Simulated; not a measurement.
# MnZn: the cost of one run

Method: DFT PBE, scalar-relativistic, plane waves, PAW.

## 1. The starting structure

It takes space group Pm-3m (No. 221, cubic). The conventional cell has a = 3.070 Å, b = 3.070 Å, c = 3.070 Å, α = 90.00°, β = 90.00°, γ = 90.00°. Around Mn (site symmetry m-3m) lie 8 Zn at 2.66 Å. Zn (site symmetry m-3m) is surrounded by 8 Mn at 2.66 Å.

Structure file:

```cif
data_structure
_symmetry_space_group_name_H-M 'Pm-3m'
_symmetry_Int_Tables_number 221
_cell_length_a 3.0700
_cell_length_b 3.0700
_cell_length_c 3.0700
_cell_angle_alpha 90.000
_cell_angle_beta 90.000
_cell_angle_gamma 90.000
_cell_volume 28.93
loop_
_atom_site_label
_atom_site_type_symbol
_atom_site_symmetry_multiplicity
_atom_site_Wyckoff_symbol
_atom_site_fract_x
_atom_site_fract_y
_atom_site_fract_z
_atom_site_occupancy
Mn1 Mn 1 a 0.00000 0.00000 0.00000 1
Zn1 Zn 1 b 0.50000 0.50000 0.50000 1
```

This is candidate A: structure reported for this formula (Pm-3m, No. 221).

(A quick probe on a coarse mesh, which set the mesh and smearing, is not shown.)

## 3. Relaxing cell and atoms (candidate A)

input.yaml

```yaml
crystal:
  lattice:
    - [3.07, 0.0, 0.0]
    - [0.0, 3.07, 0.0]
    - [0.0, 0.0, 3.07]
  atoms:
    - { symbol: Mn, position: [0.0, 0.0, 0.0], spin: 3.7 }
    - { symbol: Zn, position: [0.5, 0.5, 0.5] }
basis:
  ecutwfc: 420
kpoints:
  mp_grid: { grid: [18, 18, 18] }
hamiltonian:
  xc: pbe
scf:
  occupations: { method: gaussian, width: 0.1 }
output:
  forces: true
  stress: true
  eigenvalues: true
  populations: true
  write_density: true
  write_potential: true
  elf: true
  volumetric_format: npy
magnetization:
  spin_polarized: true
relax:
  adjacent_minimum: "off"
  f_tol: 0.01
  max_steps: 80
  cell: { stress_tol: 0.05 }
```

Run with:

```console
dft run input.yaml --threads 1 --pin off --max-ram 2560MiB --backend cpu --events-out ev --progress --plain --runs-dir out
```

What time and memory should one allow on 1 thread of Arm Neoverse V1, shared host?

About 2.2 min, with a peak of 0.5 GiB.
